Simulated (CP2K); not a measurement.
# CH5GeSSe− (SMILES C[Se][GeH2][S-]): GFN1-xTB

What is the vertical singlet–triplet gap of CH5GeSSe− at GFN1-xTB? 

The results are computed with CP2K 2026.2.

4 further runs of the same task are left out: 2 that didn't finish, 2 set aside as unsound or not needed.

## (1) The system as given

CH5GeSSe− has 9 atoms, charge -1, and is taken as a singlet. SMILES: `C[Se][GeH2][S-]`. Geometry: a GFN2-xTB relaxation, a rough one for these elements and not checked as a minimum. This is one conformer, not always the lowest.

Bond lengths: C1–Se2 1.956 Å, Se2–Ge3 2.470 Å, Ge3–S4 2.090 Å, C1–H5 1.091 Å, C1–H6 1.088 Å, C1–H7 1.087 Å, Ge3–H8 1.552 Å, Ge3–H9 1.553 Å. Some angles: C1–Se2–Ge3 96.5°, Se2–Ge3–S4 114.6°, Se2–C1–H5 107.8°, Se2–C1–H6 108.9°, Se2–C1–H7 108.9°, Se2–Ge3–H8 101.0°, Se2–Ge3–H9 101.2°, S4–Ge3–H8 118.1°, S4–Ge3–H9 118.0°, H5–C1–H6 110.5°.

## (2) Energy and forces at GFN1-xTB

File qs.inp:

```
&global
   project_name qs
   run_type ENERGY_FORCE
   print_level MEDIUM
&end global
&force_eval
   method QUICKSTEP
   &dft
      charge -1
      &qs
         method XTB
         eps_default 1.0E-10
         &xtb
            gfn_type 1
            check_atomic_charges F
         &end xtb
      &end qs
      # no periodic images
      &poisson
         periodic NONE
         poisson_solver ANALYTIC
      &end poisson
      &scf
         scf_guess ATOMIC
         eps_scf 1.0E-07
         max_scf 50
         &ot
            minimizer CG
            preconditioner FULL_ALL
         &end ot
         &outer_scf
            eps_scf 1.0E-07
            max_scf 5
         &end outer_scf
      &end scf
      &print
         &moments
            periodic F
            reference COM
            max_moment 1
         &end moments
         &mo_cubes
            nlumo 3
            nhomo -1
            write_cube F
         &end mo_cubes
         &hirshfeld OFF
         &end hirshfeld
      &end print
   &end dft
   &subsys
      &cell
         abc 14.7 16.2 16.5
         periodic NONE
      &end cell
      &coord
         SCALED T
         C    0.50553537   0.57499938   0.41393212
         Se   0.57467415   0.55669815   0.51363152
         Ge   0.50449116   0.42283704   0.54857576
         S    0.40974014   0.37980309   0.46413394
         H    0.46196735   0.52134877   0.40434545
         H    0.46465238   0.63050062   0.42087758
         H    0.55282653   0.58209259   0.36374364
         H    0.59025986   0.36949938   0.56494909
         H    0.47108163   0.43986543   0.63625636
      &end coord
   &end subsys
   # extra output
   &print
      &forces ON
      &end forces
   &end print
&end force_eval
```

Run with:

```bash
OMP_NUM_THREADS=1 cp2k.psmp -i qs.inp > qs.out 2>&1
```

The log of the run:

```text
CP2K| version string:                                       CP2K version 2026.2
[...]
 GLOBAL| Method name                                                        CP2K
[...]
 GLOBAL| Run type                                                   ENERGY_FORCE
[...]
                             - Atoms:                                          9
[...]
                             - Spherical basis functions:                     41
[...]
 Number of electrons:                                                         26
[...]
     1 OT CG       0.15E+00    0.0     0.16648408       -13.6698479796 -1.37E+01
[...]
    29 OT CG       0.28E-01    0.0     0.00000004       -13.8327151190 -7.28E-14
  *** SCF run converged in    29 steps ***
[...]
 TB_DIPOLE| Moment [Debye]          2.60488522       3.42757405       0.47756856
 TB_DIPOLE| Derivative [a.u.]       0.00000000       0.00000000       0.00000000
[...]
 ENERGY| Total FORCE_EVAL ( QS ) energy [hartree]            -13.832715118959310
 FORCES| Atomic forces [hartree/bohr]
 FORCES|   Atom     x               y               z               |f|
 FORCES|      1  3.67200801E-03 -1.15455881E-03  6.47332241E-03   7.53130479E-03
 FORCES|      2 -1.03274575E-02 -1.46349218E-02 -1.02442583E-03   1.79412030E-02
 FORCES|      3  1.82561454E-02  8.74385223E-03  1.86004037E-02   2.74903040E-02
 FORCES|      4 -6.53686225E-04  7.50499557E-04 -1.68300965E-03   1.95526897E-03
 FORCES|      5 -1.20286078E-04  3.99171654E-03 -3.45459410E-03   5.28038730E-03
 FORCES|      6  4.87223668E-04 -1.94241723E-03 -2.31699089E-03   3.06248566E-03
 FORCES|      7 -2.64007106E-03  1.66633314E-04  3.27973247E-04   2.66557842E-03
 FORCES|      8 -1.42578789E-02  8.56902345E-03 -1.82755186E-03   1.67348505E-02
 FORCES|      9  5.58400281E-03 -4.48982723E-03 -1.50951270E-02   1.67093536E-02
 FORCES| Sum    -3.81639165E-17 -5.89805982E-17 -2.81025203E-16
 FORCES| Total atomic force                                       2.89672850E-16
[...]
```

Wall time 1.1 s (1 thread of Intel Xeon 6975P-C (Granite Rapids), shared host); peak memory 0.19 GiB.

## (3) The triplet, same level

File run.inp:

```
&GLOBAL
   PROJECT_NAME run
   RUN_TYPE ENERGY_FORCE
   PRINT_LEVEL MEDIUM
&END

&FORCE_EVAL
   METHOD Quickstep
   &DFT
      CHARGE -1
      MULTIPLICITY 3
      UNRESTRICTED_KOHN_SHAM T
      &QS
         METHOD XTB
         EPS_DEFAULT 1.0E-10
         &XTB
            GFN_TYPE 1
            CHECK_ATOMIC_CHARGES F
         &END
      &END
      &POISSON
         PERIODIC NONE
         POISSON_SOLVER ANALYTIC
      &END
      &SCF
         SCF_GUESS ATOMIC
         EPS_SCF 1.0E-07
         MAX_SCF 40
         &OT
            MINIMIZER CG
            PRECONDITIONER FULL_SINGLE_INVERSE
         &END
         &OUTER_SCF
            EPS_SCF 1.0E-07
            MAX_SCF 10
         &END
      &END
      &PRINT
         &MOMENTS
            PERIODIC F
            REFERENCE COM
            MAX_MOMENT 1
         &END
         &MO_CUBES
            NLUMO 3
            NHOMO -1
            WRITE_CUBE F
         &END
         &HIRSHFELD OFF
         &END
      &END
   &END
   &SUBSYS
      &CELL
         ABC 14.7 16.2 16.5
         PERIODIC NONE
      &END
      &COORD
         SCALED T
         C    0.50553537   0.57499938   0.41393212
         Se   0.57467415   0.55669815   0.51363152
         Ge   0.50449116   0.42283704   0.54857576
         S    0.40974014   0.37980309   0.46413394
         H    0.46196735   0.52134877   0.40434545
         H    0.46465238   0.63050062   0.42087758
         H    0.55282653   0.58209259   0.36374364
         H    0.59025986   0.36949938   0.56494909
         H    0.47108163   0.43986543   0.63625636
      &END
   &END
   &PRINT
      &FORCES ON
      &END
   &END
&END
```

Run with:

```bash
OMP_NUM_THREADS=1 cp2k.psmp -i run.inp -o run.out
```

The log of the run:

```text
CP2K| version string:                                       CP2K version 2026.2
[...]
 GLOBAL| Method name                                                        CP2K
[...]
 GLOBAL| Run type                                                   ENERGY_FORCE
[...]
                             - Atoms:                                          9
[...]
                             - Spherical basis functions:                     41
[...]
 Number of electrons:                                                         14
[...]
     1 OT CG       0.80E-01    0.0     0.06622892       -13.4744617232 -1.35E+01
[...]
    18 OT CG       0.23E+00    0.0     0.00000010       -13.6578518670 -1.87E-12
  *** SCF run converged in    18 steps ***
[...]
 TB_DIPOLE| Moment [Debye]          2.57736303       1.92308824       1.71727194
 TB_DIPOLE| Derivative [a.u.]       0.00000000       0.00000000       0.00000000
[...]
 ENERGY| Total FORCE_EVAL ( QS ) energy [hartree]            -13.657851866968077
 FORCES| Atomic forces [hartree/bohr]
 FORCES|   Atom     x               y               z               |f|
 FORCES|      1 -3.35706003E-02  3.62320338E-04 -4.61747808E-02   5.70896388E-02
 FORCES|      2  3.09857161E-02 -2.36492057E-02  6.18643219E-02   7.31204066E-02
 FORCES|      3  2.72433031E-02  2.45358842E-02  2.02397031E-02   4.18790253E-02
 FORCES|      4 -1.32575669E-02 -1.42563910E-02 -8.33308028E-03   2.11765906E-02
 FORCES|      5 -5.95116515E-04  6.32352223E-03 -6.09102232E-03   8.80009375E-03
 FORCES|      6  1.30761224E-03 -1.29125011E-04 -1.65290464E-03   2.11154370E-03
 FORCES|      7 -1.89224967E-03  1.07967268E-03  5.56715980E-04   2.24860726E-03
 FORCES|      8 -1.63528123E-02  1.05798107E-02 -3.33631827E-03   1.97605133E-02
 FORCES|      9  6.13171426E-03 -4.84648842E-03 -1.70726348E-02   1.87766138E-02
 FORCES| Sum    -1.90819582E-17 -1.96891115E-16 -2.01227923E-16
 FORCES| Total atomic force                                       2.82175316E-16
[...]
```

It took 2 s on 1 thread of Intel Xeon 6975P-C (Granite Rapids), shared host; peak memory 0.2 GiB.

## (4) Outcome

At GFN1-xTB:

| quantity | value |
| --- | --- |
| singlet: total energy | -13.83272 Eh |
| singlet: HOMO energy | -5.04 eV |
| singlet: dispersion energy | -10.02 kJ/mol |
| singlet: largest force on an atom | 1.414 eV/Å |
| triplet: total energy | -13.65785 Eh |
| triplet: HOMO energy (highest over α and β) | -0.45 eV |
| triplet: dispersion energy | -10.02 kJ/mol |
| triplet: largest force on an atom | 3.760 eV/Å |
| vertical energy of the triplet above the singlet | 4.758 eV |

What this shows: The method runs without spin polarisation, so open shells lack the exchange term that lowers high spin: such gaps come out too high and can have the wrong sign. The largest force (singlet) is 1.41 eV/Å: the shape isn't a stationary point for this species at this level. At this shape the triplet lies 4.76 eV (459 kJ/mol) above the singlet. For an anion a state so high probably lies above electron detachment.
